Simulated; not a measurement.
# C4H6BCl: single point in a Gaussian basis, by script

Aim: a single point in a Gaussian basis, for C4H6BCl, run from a script.

Computed with an electronic-structure code, driven from Python. Level of theory: LC-ωPBE/cc-pVDZ.

## (1) Starting point

Bond lengths: C1–C2 1.336 Å, C2–C3 1.308 Å, C3–C4 1.535 Å, C3–B5 1.544 Å, B5–Cl6 1.873 Å, C1–H7 1.029 Å, C1–H8 1.115 Å, C4–H9 1.096 Å, C4–H10 1.088 Å, C4–H11 1.195 Å, B5–H12 1.149 Å. Angles (14 of 16 angles, heavy atoms first): C1–C2–C3 178.6°, C2–C3–C4 117.7°, C2–C3–B5 119.7°, C4–C3–B5 122.3°, C3–B5–Cl6 121.0°, C2–C1–H7 122.1°, C2–C1–H8 114.9°, C3–C4–H9 113.5°, C3–C4–H10 113.8°, C3–C4–H11 104.8°, C3–B5–H12 121.0°, Cl6–B5–H12 118.0°, H7–C1–H8 122.9°, H9–C4–H10 113.0°.

The script holds or builds the structure itself.

## (2) The script

energy_c4h6bcl.py

```python
'''Single point of C4H6BCl.'''

import json

import dft
from ase import Atoms
import numpy as np

BASIS_SET = 'cc-pVDZ'
FUNCTIONAL = 'LC-wPBE'


def main() -> None:
    atoms = Atoms(['C', 'C', 'C', 'C', 'B', 'Cl', 'H', 'H', 'H', 'H', 'H', 'H'], positions=[
        (0.6687, -1.4781, -1.7558),
        (0.2495, -0.6189, -0.8225),
        (-0.1471, 0.2043, 0.1139),
        (0.2993, -0.0839, 1.5538),
        (-0.9116, 1.4898, -0.2703),
        (-1.4633, 2.7116, 1.0384),
        (1.1989, -2.328, -1.5188),
        (0.4112, -1.1968, -2.8038),
        (0.8509, 0.7433, 2.015),
        (0.7941, -1.0454, 1.677),
        (-0.7179, -0.1806, 2.1744),
        (-1.1556, 1.7275, -1.3673),
    ])
    system = dft.Crystal.molecule_from_ase(atoms)

    setup = system.calculation().basis(gaussian=BASIS_SET).functional(FUNCTIONAL).accuracy('medium').forces()
    done = setup.run(threads=1)
    data = done.report

    print(f'E = {data["free_energy_ev"]:.6f} eV = {data["free_energy_ev"] / 27.211386246:.7f} Ha')
    print('converged:', data['converged'], ' doubts:', data['published_state_doubts'] or 'none')

    field = data['mean_field']
    print('<S^2> =', round(abs(field['state']['spin_squared']), 4), ' all-electron relativity setting:', field['relativity'])
    print('passes:', field['passes'])
    if 'symmetry' in field:
        print('occupied orbitals by irrep:', field['symmetry']['occupied'])

    symbols = [site.symbol for site in system.cartesian_sites]
    forces = np.array(data['forces_ev_ang'])
    print('largest force', round(float(np.linalg.norm(forces, axis=1).max()), 4), 'eV/A, rms', round(float(np.sqrt((forces ** 2).mean())), 4))

    charges = data['charge_distribution']
    dipole = np.array(charges['dipole_moment_e_ang']) * 4.803205
    print('dipole (D): {:.3f} {:.3f} {:.3f}, length {:.3f}'.format(*dipole, np.linalg.norm(dipole)))
    print('atom  Mulliken   Lowdin')
    for symbol, m, l in zip(symbols, charges['mulliken_charges_e'], charges['lowdin_charges_e']):
        print(f'{symbol:4s} {m:9.3f} {l:8.3f}')
    with open('c4h6bcl.json', 'w') as handle:
        json.dump({k: data[k] for k in ('free_energy_ev', 'reference_energy_ev', 'n_occupied', 'n_virtual')}, handle, indent=1)


if __name__ == '__main__':
    main()
```

## (3) Running it

Command:

```console
$ python energy_c4h6bcl.py
```

The program printed:

```text
E = -17434.886513 eV = -640.7202616 Ha
converged: True  doubts: none
<S^2> = 0.0  all-electron relativity setting: none
passes: {'evaluations': 21, 'products': 28}
occupied orbitals by irrep: [{'A': 26}, {'A': 26}]
largest force 4.2537 eV/A, rms 1.3887
dipole (D): 1.736 -3.002 -0.963, length 3.599
atom  Mulliken   Lowdin
C       -0.148   -0.091
C        0.188    0.196
C       -0.297   -0.153
C       -0.057    0.063
B        0.080   -0.473
Cl      -0.185    0.277
H        0.078    0.025
H        0.114    0.078
H        0.078    0.022
H        0.049    0.012
H        0.093    0.062
H        0.006   -0.018
```

It took 12 s on 1 thread of Arm Neoverse V1, shared host; peak memory 0.39 GiB.

c4h6bcl.json, as written:

```json
{
 "free_energy_ev": -17434.88651284501,
 "reference_energy_ev": -17434.88651284501,
 "n_occupied": [
  26,
  26
 ],
 "n_virtual": [
  92,
  92
 ]
}
```

## (4) Size and end state of the run

The report of the run holds:

```
             item         value
SCF cycles in all            24
         orbitals           118
total energy (eV)  -17434.88651
```

## (5) The command-line twin

Run from a file, the same calculation prints its log.

input.yaml

```yaml
crystal:
  periodic: [false, false, false]
  atoms:
    - { symbol: C, position_ang: [0.6687, -1.4781, -1.7558] }
    - { symbol: C, position_ang: [0.2495, -0.6189, -0.8225] }
    - { symbol: C, position_ang: [-0.1471, 0.2043, 0.1139] }
    - { symbol: C, position_ang: [0.2993, -0.0839, 1.5538] }
    - { symbol: B, position_ang: [-0.9116, 1.4898, -0.2703] }
    - { symbol: Cl, position_ang: [-1.4633, 2.7116, 1.0384] }
    - { symbol: H, position_ang: [1.1989, -2.328, -1.5188] }
    - { symbol: H, position_ang: [0.4112, -1.1968, -2.8038] }
    - { symbol: H, position_ang: [0.8509, 0.7433, 2.015] }
    - { symbol: H, position_ang: [0.7941, -1.0454, 1.677] }
    - { symbol: H, position_ang: [-0.7179, -0.1806, 2.1744] }
    - { symbol: H, position_ang: [-1.1556, 1.7275, -1.3673] }
accuracy: medium
basis:
  gaussian: { orbitals: cc-pVDZ }
hamiltonian:
  xc: lc_wpbe
output:
  forces: true
```

Command:

```console
$ dft run input.yaml --threads 1 --pin off --max-ram 4096MiB --backend cpu --events-out ev --progress --plain --runs-dir out
```

The program printed:

```text
Warning: RAYON_NUM_THREADS=1 ignored (pool sized by the plan → 1); use --threads N
Engine: dft, aarch64-unknown-linux-gnu
Functional definition: LC-wPBE
  parameter omega = 0.4/bohr
  exchange = pbe_x_sr(omega) + exact_x_lr(omega)
  correlation = pbe_c
1486 factors; their error is unknown
454 factors; integrals over basis functions are off by at most 2.2e-5 eV
mean field evaluation 1: about -17432.1585 eV, gradient 3.3e1 eV
mean field evaluation 2: about -17433.8248 eV, gradient 2.2e1 eV
mean field evaluation 4: about -17434.9074 eV, gradient 1.2e0 eV
mean field evaluation 8: about -17434.9374 eV, gradient 2.8e-1 eV
mean field evaluation 16: about -17434.8865 eV, gradient 4.9e-3 eV
mean field -17434.88651284 eV, -640.7202615563 hartree, gradient 3.9e-5 eV, S^2 0.000000; 0 other end points of the search recorded, 0 dependent functions left out
the calculation of the forces begins
reference -17434.88651285 eV, -640.7202615565 hartree; 26, 26 occupied and 92, 92 virtual orbitals, 1486 factors
Total energy: -17434.88651285 eV, -640.7202615565 hartree
Atom 0 at     0.668700    -1.478100    -1.755800 Å, force    -2.118727     3.684411    -0.173355 eV/Å
Atom 1 at     0.249500    -0.618900    -0.822500 Å, force     1.081348    -1.837688    -1.997312 eV/Å
Atom 2 at    -0.147100     0.204300     0.113900 Å, force    -1.101186     1.969626     1.247515 eV/Å
Atom 3 at     0.299300    -0.083900     1.553800 Å, force    -2.454738     0.282946     1.220384 eV/Å
Atom 4 at    -0.911600     1.489800    -0.270300 Å, force    -0.076442    -0.798401     2.552704 eV/Å
Atom 5 at    -1.463300     2.711600     1.038400 Å, force     0.776921    -1.336046    -1.320967 eV/Å
Atom 6 at     1.198900    -2.328000    -1.518800 Å, force     0.632644    -2.581154     0.598221 eV/Å
Atom 7 at     0.411200    -1.196800    -2.803800 Å, force     0.922786     0.070101     0.593962 eV/Å
Atom 8 at     0.850900     0.743300     2.015000 Å, force     0.216635    -0.082545    -0.077083 eV/Å
Atom 9 at     0.794100    -1.045400     1.677000 Å, force     0.391702    -0.101438    -0.050601 eV/Å
Atom 10 at    -0.717900    -0.180600     2.174400 Å, force     2.137043     0.221836    -1.274355 eV/Å
Atom 11 at    -1.155600     1.727500    -1.367300 Å, force    -0.407986     0.508351    -1.319115 eV/Å
Dipole moment:     0.361512    -0.624920    -0.200593 e Å
```

Run time: 11 s. Hardware: 1 thread of Arm Neoverse V1, shared host; peak memory 0.32 GiB.

Script and command line differ by 0.000 meV in the energy.

## (6) Results

| quantity | value |
| --- | --- |
| total energy | -17434.8865 eV |
| largest force | 4.254 eV/Å |
| dipole moment | 3.60 D |

What this shows: Forces reach 4.25 eV/Å, so the atoms aren't at rest. Caveats:
- The geometry is a force-field or estimated start, not a minimum of this method, and the basis set is short of its limit.
- The Löwdin charges here are taken after orthogonalising the functions within each atom; they differ from plain Löwdin charges, and their signs can be unphysical.
